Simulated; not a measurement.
# Alloy of GaAs and GaN (1 of 64 As sites exchanged), 128 atoms

How does this alloy cell relax, and what gap do PBEsol, PBE, r²SCAN and HSE06 give?

Method: density functional theory, PAW datasets, plane waves.

## (1) Starting point

128 atoms (64 Ga, 63 As, 1 N); a = 15.976 Å, b = 15.976 Å, c = 15.976 Å, α = 60.00°, β = 60.00°, γ = 60.00°. All atoms were shaken off their sites by about 0.02 Å along each axis.

The runs, in order: (2) PBEsol cell relaxation at the single k point (½, ½, ½), on 1 × NVIDIA GB300 Max-Q with 32 threads of Arm Neoverse-V2; (3) PBE single point at the Γ point alone, on 1 × NVIDIA GB300 Max-Q with 32 threads of Arm Neoverse-V2; (4) r²SCAN single point at the Γ point alone, on 1 × NVIDIA GB300 Max-Q with 32 threads of Arm Neoverse-V2; (5) HSE06 single point at the Γ point alone, on 1 × NVIDIA GB300 Max-Q with 32 threads of Arm Neoverse-V2.

## (2) PBEsol relaxation of the cell and the positions

The input, in.yaml:

```yaml
crystal:
  lattice:
    - [0.000000, 11.296762, 11.296762]
    - [11.296762, 0.000000, 11.296762]
    - [11.296762, 11.296762, 0.000000]
  atoms:
    - { symbol: Ga, position: [0.001335, 0.999906, 0.001163] }
    - { symbol: Ga, position: [0.501028, 0.001811, 0.001182] }
    - { symbol: Ga, position: [0.995938, 0.500893, 0.001119] }
    - { symbol: Ga, position: [0.002922, 0.999443, 0.497387] }
    - { symbol: Ga, position: [0.250734, 0.250305, 0.249744] }
    - { symbol: Ga, position: [0.501445, 0.499611, 0.002122] }
    - { symbol: Ga, position: [0.500271, 0.999291, 0.499362] }
    - { symbol: Ga, position: [0.749565, 0.252301, 0.247741] }
    - { symbol: Ga, position: [0.998677, 0.501518, 0.499459] }
    - { symbol: Ga, position: [0.249699, 0.751876, 0.248698] }
    - { symbol: Ga, position: [0.249699, 0.250530, 0.749884] }
    - { symbol: Ga, position: [0.501000, 0.498389, 0.501481] }
    - { symbol: Ga, position: [0.747296, 0.750931, 0.251170] }
    - { symbol: Ga, position: [0.749238, 0.248763, 0.750556] }
    - { symbol: Ga, position: [0.247412, 0.749807, 0.752812] }
    - { symbol: Ga, position: [0.750404, 0.748214, 0.750898] }
    - { symbol: Ga, position: [0.999733, 0.002276, 0.249797] }
    - { symbol: Ga, position: [0.251573, 0.249083, 0.997505] }
    - { symbol: Ga, position: [0.500060, 0.002528, 0.247898] }
    - { symbol: Ga, position: [0.747767, 0.248803, 0.003308] }
    - { symbol: Ga, position: [0.000173, 0.500089, 0.250466] }
    - { symbol: Ga, position: [0.248754, 0.751005, 0.000061] }
    - { symbol: Ga, position: [0.000083, 0.999325, 0.749014] }
    - { symbol: Ga, position: [0.248948, 0.250117, 0.499449] }
    - { symbol: Ga, position: [0.501364, 0.500346, 0.249367] }
    - { symbol: Ga, position: [0.749622, 0.747401, 0.001958] }
    - { symbol: Ga, position: [0.501062, 0.001097, 0.746659] }
    - { symbol: Ga, position: [0.748990, 0.250390, 0.499455] }
    - { symbol: Ga, position: [0.999416, 0.499832, 0.749304] }
    - { symbol: Ga, position: [0.252508, 0.750272, 0.499361] }
    - { symbol: Ga, position: [0.501609, 0.501522, 0.746830] }
    - { symbol: Ga, position: [0.749574, 0.752108, 0.499143] }
    - { symbol: Ga, position: [0.998723, 0.249669, 0.999886] }
    - { symbol: Ga, position: [0.250121, 0.000353, 0.250044] }
    - { symbol: Ga, position: [0.500150, 0.249333, 0.001603] }
    - { symbol: Ga, position: [0.749014, 0.000218, 0.249120] }
    - { symbol: Ga, position: [0.999099, 0.750295, 0.002144] }
    - { symbol: Ga, position: [0.000916, 0.248458, 0.497803] }
    - { symbol: Ga, position: [0.253149, 0.497117, 0.250125] }
    - { symbol: Ga, position: [0.501189, 0.748596, 0.999536] }
    - { symbol: Ga, position: [0.250291, 0.998852, 0.750213] }
    - { symbol: Ga, position: [0.497559, 0.250503, 0.500676] }
    - { symbol: Ga, position: [0.749770, 0.500302, 0.249391] }
    - { symbol: Ga, position: [0.748440, 0.001862, 0.751306] }
    - { symbol: Ga, position: [0.999696, 0.752159, 0.498165] }
    - { symbol: Ga, position: [0.251998, 0.499872, 0.749359] }
    - { symbol: Ga, position: [0.501106, 0.751874, 0.499559] }
    - { symbol: Ga, position: [0.752131, 0.497621, 0.749961] }
    - { symbol: Ga, position: [0.248651, 0.002251, 0.999013] }
    - { symbol: Ga, position: [0.751106, 0.999161, 0.000776] }
    - { symbol: Ga, position: [0.999633, 0.250795, 0.248949] }
    - { symbol: Ga, position: [0.249234, 0.499551, 0.999648] }
    - { symbol: Ga, position: [0.253305, 0.000256, 0.497911] }
    - { symbol: Ga, position: [0.499635, 0.250311, 0.248593] }
    - { symbol: Ga, position: [0.749860, 0.503366, 0.998537] }
    - { symbol: Ga, position: [0.750619, 0.000378, 0.500124] }
    - { symbol: Ga, position: [0.002100, 0.750102, 0.249717] }
    - { symbol: Ga, position: [0.998852, 0.251018, 0.750582] }
    - { symbol: Ga, position: [0.252570, 0.499163, 0.499480] }
    - { symbol: Ga, position: [0.497614, 0.748598, 0.251757] }
    - { symbol: Ga, position: [0.497414, 0.252971, 0.751484] }
    - { symbol: Ga, position: [0.749674, 0.497191, 0.499161] }
    - { symbol: Ga, position: [0.001487, 0.751762, 0.750217] }
    - { symbol: Ga, position: [0.500701, 0.752447, 0.747887] }
    - { symbol: As, position: [0.060898, 0.061393, 0.064077] }
    - { symbol: As, position: [0.563707, 0.058457, 0.063434] }
    - { symbol: As, position: [0.062875, 0.563649, 0.061056] }
    - { symbol: As, position: [0.061387, 0.062936, 0.563667] }
    - { symbol: As, position: [0.311387, 0.313430, 0.313870] }
    - { symbol: As, position: [0.564348, 0.565922, 0.059449] }
    - { symbol: As, position: [0.560704, 0.063582, 0.563049] }
    - { symbol: As, position: [0.813329, 0.313092, 0.310487] }
    - { symbol: As, position: [0.061480, 0.562490, 0.562434] }
    - { symbol: As, position: [0.312492, 0.812714, 0.310866] }
    - { symbol: As, position: [0.310034, 0.309934, 0.813504] }
    - { symbol: As, position: [0.563868, 0.560440, 0.562733] }
    - { symbol: As, position: [0.812844, 0.811886, 0.313353] }
    - { symbol: As, position: [0.810856, 0.315472, 0.808803] }
    - { symbol: As, position: [0.310905, 0.811750, 0.813124] }
    - { symbol: As, position: [0.810746, 0.812087, 0.816728] }
    - { symbol: As, position: [0.311067, 0.311492, 0.062876] }
    - { symbol: As, position: [0.559219, 0.061443, 0.315857] }
    - { symbol: As, position: [0.813486, 0.309782, 0.062051] }
    - { symbol: As, position: [0.060605, 0.562999, 0.310629] }
    - { symbol: As, position: [0.313786, 0.809808, 0.062782] }
    - { symbol: As, position: [0.064380, 0.059550, 0.811917] }
    - { symbol: As, position: [0.311952, 0.310691, 0.564080] }
    - { symbol: As, position: [0.563336, 0.562854, 0.309706] }
    - { symbol: As, position: [0.810211, 0.814167, 0.063951] }
    - { symbol: As, position: [0.562275, 0.061549, 0.813018] }
    - { symbol: As, position: [0.812028, 0.312279, 0.564080] }
    - { symbol: As, position: [0.063775, 0.560441, 0.813723] }
    - { symbol: As, position: [0.313344, 0.812344, 0.561244] }
    - { symbol: As, position: [0.563234, 0.563655, 0.813358] }
    - { symbol: As, position: [0.811410, 0.810153, 0.563954] }
    - { symbol: As, position: [0.063475, 0.308940, 0.064866] }
    - { symbol: As, position: [0.314620, 0.059690, 0.312602] }
    - { symbol: As, position: [0.561655, 0.313093, 0.063238] }
    - { symbol: As, position: [0.810435, 0.059281, 0.316298] }
    - { symbol: As, position: [0.061203, 0.811648, 0.062086] }
    - { symbol: As, position: [0.062319, 0.312963, 0.560916] }
    - { symbol: As, position: [0.312621, 0.563687, 0.313895] }
    - { symbol: As, position: [0.562072, 0.813235, 0.064027] }
    - { symbol: As, position: [0.310909, 0.063725, 0.813339] }
    - { symbol: As, position: [0.561293, 0.314011, 0.561649] }
    - { symbol: As, position: [0.812193, 0.564762, 0.312670] }
    - { symbol: As, position: [0.811026, 0.060948, 0.813369] }
    - { symbol: As, position: [0.062980, 0.811062, 0.565863] }
    - { symbol: As, position: [0.310363, 0.564695, 0.813073] }
    - { symbol: As, position: [0.560966, 0.814484, 0.563737] }
    - { symbol: As, position: [0.811744, 0.566164, 0.810077] }
    - { symbol: As, position: [0.314465, 0.064317, 0.062395] }
    - { symbol: As, position: [0.810267, 0.065294, 0.062640] }
    - { symbol: As, position: [0.062519, 0.310193, 0.315530] }
    - { symbol: As, position: [0.313943, 0.560193, 0.063717] }
    - { symbol: As, position: [0.311113, 0.063856, 0.563688] }
    - { symbol: As, position: [0.562926, 0.310802, 0.314263] }
    - { symbol: As, position: [0.810416, 0.563684, 0.063705] }
    - { symbol: As, position: [0.812876, 0.062350, 0.563184] }
    - { symbol: As, position: [0.063014, 0.813696, 0.309597] }
    - { symbol: As, position: [0.063112, 0.313854, 0.809159] }
    - { symbol: As, position: [0.313362, 0.560927, 0.564515] }
    - { symbol: As, position: [0.561430, 0.813804, 0.312637] }
    - { symbol: As, position: [0.564374, 0.311677, 0.813059] }
    - { symbol: As, position: [0.813754, 0.561525, 0.562457] }
    - { symbol: As, position: [0.062363, 0.813524, 0.812091] }
    - { symbol: As, position: [0.561048, 0.813666, 0.813730] }
    - { symbol: N, position: [0.062493, 0.063089, 0.313364] }
kpoints:
  mp_grid: { grid: [1, 1, 1], shift: [0.5, 0.5, 0.5] }
hamiltonian:
  xc: pbesol
scf:
  occupations: { method: fermi_dirac, width: 0.01 }
relax:
  f_tol: 0.03
  max_steps: 80
  escape_saddle: false
  adjacent_minimum: "off"
  cell: { fix: [shape] }
output:
  forces: true
  eigenvalues: true
  populations: true
```

The log of the run:

```text
Pseudopotentials: kind: paw
Functional definition: PBEsol
  exchange = pbesol_x
  correlation = pbesol_c
Crystal: 128 atoms, lattice volume = 2883.314 Å³
Basis set: ecut = 420 eV, 56377 PW (Γ), exchange–correlation on 216×216×216 points (8 copies of the dense FFT grid, shifted against one another)
Bands: 1070, of which v1, the nominal top of the filled ones, is band 891 counted from 1 (890 counted from 0)
Symmetry: 1 space group operations
Space group: P1 (ITA 1), of the structure as read, at distance tolerance 1.4e-4 Å
k-points: 1
Non-local potential: Ga, projectors of the file, l = 0: 2, l = 1: 2, l = 2: 3, l = 3: 1
Non-local potential: As, projectors of the file, l = 0: 2, l = 1: 2, l = 2: 3, l = 3: 1
Non-local potential: N, projectors of the file, l = 0: 2, l = 1: 2, l = 2: 1
PAW form: soft (Blöchl's): semilocal exchange-correlation on the pseudo side does not see the compensation charge
PAW frozen core: Ga, regenerated for the run's functional, and the local potential with it (the file was generated under x = pbe(κ = 0.804, μ = 0.2195149727645171), c = pbe(β = 0.06672455060314922))
PAW frozen core: As, regenerated for the run's functional, and the local potential with it (the file was generated under x = pbe(κ = 0.804, μ = 0.2195149727645171), c = pbe(β = 0.06672455060314922))
PAW frozen core: N, regenerated for the run's functional, and the local potential with it (the file was generated under x = pbe(κ = 0.804, μ = 0.2195149727645171), c = pbe(β = 0.06672455060314922))
PAW one-centre angular grid: Ga, 590 points (default); XC on 64 Gauss nodes
PAW one-centre angular grid: As, 590 points (default); XC on 64 Gauss nodes
PAW one-centre angular grid: N, 110 points (default); XC on 64 Gauss nodes
Initial density: superposition of atomic densities (neutral atoms: chi_scale 0, normalization atom), corrected by the library's trained network
Initial wavefunctions: pseudopotential atomic-orbital guess
Functional: x = pbesol(κ = 0.804, μ = 0.12345679012345678), c = pbesol(β = 0.046)
SCF iter   1: F=—  HF=-543200.667383 eV  |F-HF|=—  |Δ(HF+E_count)|=         —  Δρ=4.40e-3  dr2=7.04e-1  ethr=1.77e-3  ⟨swp⟩=6.0  Hψ=3558  notcnv=0
preconditioner: auto → Resta (q_TF=auto, 2.518 Å⁻¹)  ε∞=3.7  [insulator: Δε(μ)=1.161 eV  Ē_g=14.364 eV  σ=0.010 eV  W_gap=1.00  n_scr=748 (ndim 8)  ℏωp=23.5 eV  f_vac=0.088  D(μ)=0.00/eV (n_scr^D=0)  ε∞_Penn≈3.7]
SCF iter   2: F=—  HF=-543200.447271 eV  |F-HF|=—  |Δ(HF+E_count)|=   2.20e-1  Δρ=2.41e-3  dr2=2.32e-1  ethr=3.95e-5  ⟨swp⟩=2.0  Hψ=1489  notcnv=0  defer=175
SCF iter   3: F=—  HF=-543200.442237 eV  |F-HF|=—  |Δ(HF+E_count)|=   5.03e-3  Δρ=2.05e-3  dr2=1.94e-1  ethr=1.30e-5  ⟨swp⟩=6.0  Hψ=1162  notcnv=0  defer=175
SCF iter   4: F=—  HF=-543200.428374 eV  |F-HF|=—  |Δ(HF+E_count)|=   1.39e-2  Δρ=5.36e-4  dr2=1.35e-2  ethr=1.09e-5  ⟨swp⟩=5.0  Hψ=1158  notcnv=0  defer=175
SCF iter   5: F=—  HF=-543200.419641 eV  |F-HF|=—  |Δ(HF+E_count)|=   8.73e-3  Δρ=1.76e-4  dr2=1.27e-3  ethr=7.56e-7  ⟨swp⟩=2.0  Hψ=1489  notcnv=0  defer=175
SCF iter   6: F=—  HF=-543200.420614 eV  |F-HF|=—  |Δ(HF+E_count)|=   9.73e-4  Δρ=6.09e-5  dr2=1.13e-4  ethr=7.15e-8  ⟨swp⟩=2.0  Hψ=1572  notcnv=0  defer=175
SCF iter   7: F=—  HF=-543200.427633 eV  |F-HF|=—  |Δ(HF+E_count)|=   7.02e-3  Δρ=2.40e-5  dr2=1.46e-5  ethr=6.36e-9  ⟨swp⟩=2.0  Hψ=1734  notcnv=0  defer=175
SCF iter   8: F=—  HF=-543200.427615 eV  |F-HF|=—  |Δ(HF+E_count)|=   1.80e-5  Δρ=6.54e-6  dr2=2.17e-6  ethr=8.20e-10  ⟨swp⟩=2.0  Hψ=1777  notcnv=0  defer=175
SCF iter   9: F=—  HF=-543200.427616 eV  |F-HF|=—  |Δ(HF+E_count)|=   1.02e-6  Δρ=2.34e-6  dr2=1.80e-7  ethr=1.22e-10  ⟨swp⟩=2.0  Hψ=1767  notcnv=0  defer=175
SCF iter  10: F=-543200.427616 eV  HF=-543200.427616 eV  |F-HF|=9.08e-9  |Δ(HF+E_count)|=   1.71e-7  Δρ=9.50e-7  dr2=2.75e-8  ethr=5.61e-12  ⟨swp⟩=11.0  Hψ=5542  notcnv=0
SCF 1 converged in 10 iterations: F = -543200.427616 eV  dr2 = 2.75e-8
relax step   1: F+E_penalty+E_count = -543200.42761627 eV  Δ(F+E_penalty+E_count) = +0.000e0 eV  max|allowed force component| = 1.492e0 eV/Å  Δτ_max = 0.0000 Å  P = +0.042 GPa  Ω = 2883.314 Å³  fix = [alpha, beta, gamma, b/a, c/a]  reactions: b/a -0.101, c/a +0.253 GPa; alpha +0.746, beta +0.724, gamma +0.520 GPa/rad  (10 SCF iters, dr2 threshold 1.00e-7 eV, accepted)
[... 14 lines left out ...]
relax step   2: F+E_penalty+E_count = -543202.50973798 eV  Δ(F+E_penalty+E_count) = -2.082e0 eV  max|allowed force component| = 8.396e-1 eV/Å  Δτ_max = 0.1949 Å  P = +0.004 GPa  Ω = 2874.337 Å³  energy of the carried Pulay correction = +1.861e-3 eV  fix = [alpha, beta, gamma, b/a, c/a]  reactions: b/a -0.029, c/a +0.088 GPa; alpha +0.708, beta +0.700, gamma +0.631 GPa/rad  (7 SCF iters, dr2 thresh [...]
[... 2 lines left out ...]
relax step   3: F+E_penalty+E_count = -543203.11841200 eV  Δ(F+E_penalty+E_count) = -6.087e-1 eV  max|allowed force component| = 3.036e-1 eV/Å  Δτ_max = 0.1371 Å  P = -0.159 GPa  Ω = 2878.355 Å³  energy of the carried Pulay correction = +1.027e-3 eV  fix = [alpha, beta, gamma, b/a, c/a]  reactions: b/a +0.000, c/a +0.001 GPa; alpha +0.683, beta +0.684, gamma +0.683 GPa/rad  (7 SCF iters, dr2 thres [...]
[... 3 lines left out ...]
relax step   4: F+E_penalty+E_count = -543203.16217896 eV  Δ(F+E_penalty+E_count) = -4.377e-2 eV  max|allowed force component| = 2.686e-1 eV/Å  Δτ_max = 0.0974 Å  P = +0.121 GPa  Ω = 2865.897 Å³  energy of the carried Pulay correction = +3.615e-3 eV  fix = [alpha, beta, gamma, b/a, c/a]  reactions: b/a +0.005, c/a -0.005 GPa; alpha +0.692, beta +0.688, gamma +0.695 GPa/rad  (7 SCF iters, dr2 thres [...]
[... 10 lines left out ...]
relax step   5: F+E_penalty+E_count = -543203.20129035 eV  Δ(F+E_penalty+E_count) = -3.911e-2 eV  max|allowed force component| = 1.939e-2 eV/Å  Δτ_max = 0.0393 Å  P = +0.008 GPa  Ω = 2870.740 Å³  energy of the carried Pulay correction = +2.608e-3 eV  fix = [alpha, beta, gamma, b/a, c/a]  reactions: b/a +0.000, c/a +0.000 GPa; alpha +0.689, beta +0.688, gamma +0.688 GPa/rad  (6 SCF iters, dr2 thres [...]
[... 11 lines left out ...]
relax step   6: F+E_penalty+E_count = -543203.19822096 eV  Δ(F+E_penalty+E_count) = +3.069e-3 eV  max|allowed force component| = 1.940e-2 eV/Å  Δτ_max = 0.0000 Å  P = +0.009 GPa  Ω = 2870.740 Å³  fix = [alpha, beta, gamma, b/a, c/a]  reactions: b/a +0.000, c/a +0.000 GPa; alpha +0.689, beta +0.688, gamma +0.688 GPa/rad  stress off target by 8.66e-3 GPa on what of the cell is left free  SCF on the [...]
SCF converged after 7 iterations
Free energy (F): -543203.198221 eV
Harris-Foulkes:  -543203.198221 eV  (|F-HF|=1.16e-10)
Internal energy: -543203.198221 eV  (E = F + TS)
E sigma→0 (E₀):  -543203.198221 eV
Fermi energy:    8.369599 eV
--- Per-component energies (eV) ---
  E_band       = -19943.218479
  E_kinetic    = 14063.717327
  E_local      = -248741.435166  (includes V_loc(G=0)·N_el)
  E_nonlocal   = -14789.456173
  E_hartree    = 125063.225821
  E_xc         = -9402.410071
  E_vxc        = -8789.953444  (∫ρ·V_xc dr)
  E_paw        = -237867.808113  (= ΣΔE_a)
  E_vpaw       = -11812.535594  (= ΣTr[D̂ρ^β])
  E_aug_tail   = -0.005629  (compensation charges beyond the density's cutoff)
  E_ewald      = -171645.169904
  E_core_change = 116.143686  (= ΣΔE_core)
  E_smearing   = -0.000000  (= −TS)
  E_closure    = -0.000000  (closes the sum)
  Σ components = -543203.198221   (vs F -543203.198221, Δ=0.00e0)
--- Forces (eV/Å), atoms counted from 1 ---
  atom   1  Ga     0.00244452    -0.00105555     0.01349458
  atom   2  Ga     0.00140690    -0.00965309     0.00403044
[... 4 atoms left out ...]
  atom   7  Ga    -0.00970976    -0.00958544     0.01210118
[... 15 atoms left out ...]
  atom  23  Ga     0.00008021    -0.00209615     0.01939567
[... 30 atoms left out ...]
  atom  54  Ga    -0.01087876     0.01095808    -0.00864625
[... 19 atoms left out ...]
  atom  74  As    -0.01473196     0.00947560     0.00656166
[... 21 atoms left out ...]
  atom  96  As     0.00365745    -0.01441680     0.01101232
[... 11 atoms left out ...]
  atom 108  As     0.00345359     0.01727975    -0.01869639
[... 3 atoms left out ...]
  atom 112  As    -0.01368078     0.00640042     0.00953214
[... 6 atoms left out ...]
  atom 119  As     0.01253831     0.00376298    -0.01531474
[... 9 atoms left out ...]
  max |Σ_I F_I| component: 8.23e-7 eV/Å
--- Stress (GPa, compression-positive) ---
        0.008659      -0.794808      -0.794589
       -0.794808       0.008612      -0.795229
       -0.794589      -0.795229       0.008719
  P = ⅓ Tr σ = 0.0087 GPa (0.087 kbar)
--- Band table (eV) ---
  k-point 0: bands = [... 879 lower levels ..., "7.0880", "7.0881", "7.3037", "7.3040", "7.3750", "7.3858", "7.3859", "7.4145", "7.8130", "7.8131", "7.8659", "7.8660", "8.8663", "9.1718", "9.3649", "9.5273", "9.6096", "9.6103", "9.6930", "9.7156", "9.7157", "9.7389", "9.8576", "9.9188", ... 167 higher levels ...]
--- Relaxed structure (5 steps of the walk, 5 accepted, 1 SCFs on fresh bases) ---
  F+E_penalty+E_count = -543203.19822096 eV   max|allowed force component| = 1.940e-2 eV/Å   (the final SCF, on the basis selected at the relaxed cell)
  cell:  # Å, volume = 2870.7400 Å³
    - [2.4198261823189147e-18, 11.28031662221586, 11.28031662221586]
    - [11.28031662221586, 4.589704671433104e-19, 11.28031662221586]
    - [11.28031662221586, 11.28031662221586, 5.77167615708599e-19]
  atoms:
    - { symbol: Ga, position: [0.00010735693203067775, 1.0002582820391577, 0.0030821139646246554] }
    - { symbol: Ga, position: [0.49673690677773263, 0.00018951675417849811, 0.003211273549520527] }
[... 126 atoms left out; the next input holds them all, rounded ...]
--- Löwdin populations: 128 sites ---
  site symbol       q [e]
     0     Ga     12.9538
     1     Ga     12.9566
[... 126 atoms left out ...]
  spilling = 0.001425 (of n_electrons = 1782.000000)
```

Run time: 20 s. Hardware: 1 × NVIDIA GB300 Max-Q with 32 threads of Arm Neoverse-V2, shared host; peak host memory 3.2 GiB.

Step by step (solves on a freshly chosen basis count as rows, and their energies jump a little):

```tsv
accepted step	energy change (eV)	largest force component (eV/Å)	SCF cycles	pressure (GPa)
1	0.000	1.492	10	0.04
2	-2.082	0.840	7	0.00
3	-2.691	0.304	7	-0.16
4	-2.735	0.269	7	0.12
5	-2.774	0.019	6	0.01
6	-2.771	0.019	7	0.01
```

Largest shifts, less the median shift:

```tsv
atom	shift (Å)	dx	dy	dz
Ga51	0.390	-0.218	0.232	-0.225
Ga34	0.382	0.211	-0.224	-0.226
Ga17	0.356	0.196	0.223	0.196
Ga4	0.348	-0.186	-0.225	0.190
As108	0.147	-0.020	-0.120	0.082
As99	0.143	-0.003	0.053	0.132
As112	0.130	0.051	-0.022	-0.117
As97	0.119	0.019	-0.098	-0.064
```

|  | before | after | change |
| --- | --- | --- | --- |
| a (Å) | 15.976 | 15.953 | -0.15 % |
| b (Å) | 15.976 | 15.953 | -0.15 % |
| c (Å) | 15.976 | 15.953 | -0.15 % |
| volume (Å³/atom) | 22.526 | 22.428 | -0.44 % |

Bonds in the relaxed cell, counted within a distance cut:

```tsv
pair	count	mean (Å)	spread (Å)	least	most
As–Ga	252	2.449	0.016	2.437	2.503
Ga–N	4	2.062	0.000	2.062	2.063
```

Top filled level 7.866 eV, lowest empty level 8.866 eV: 1.00 eV apart at the single k point (½, ½, ½).

(Part 1 of 4 ends here.)
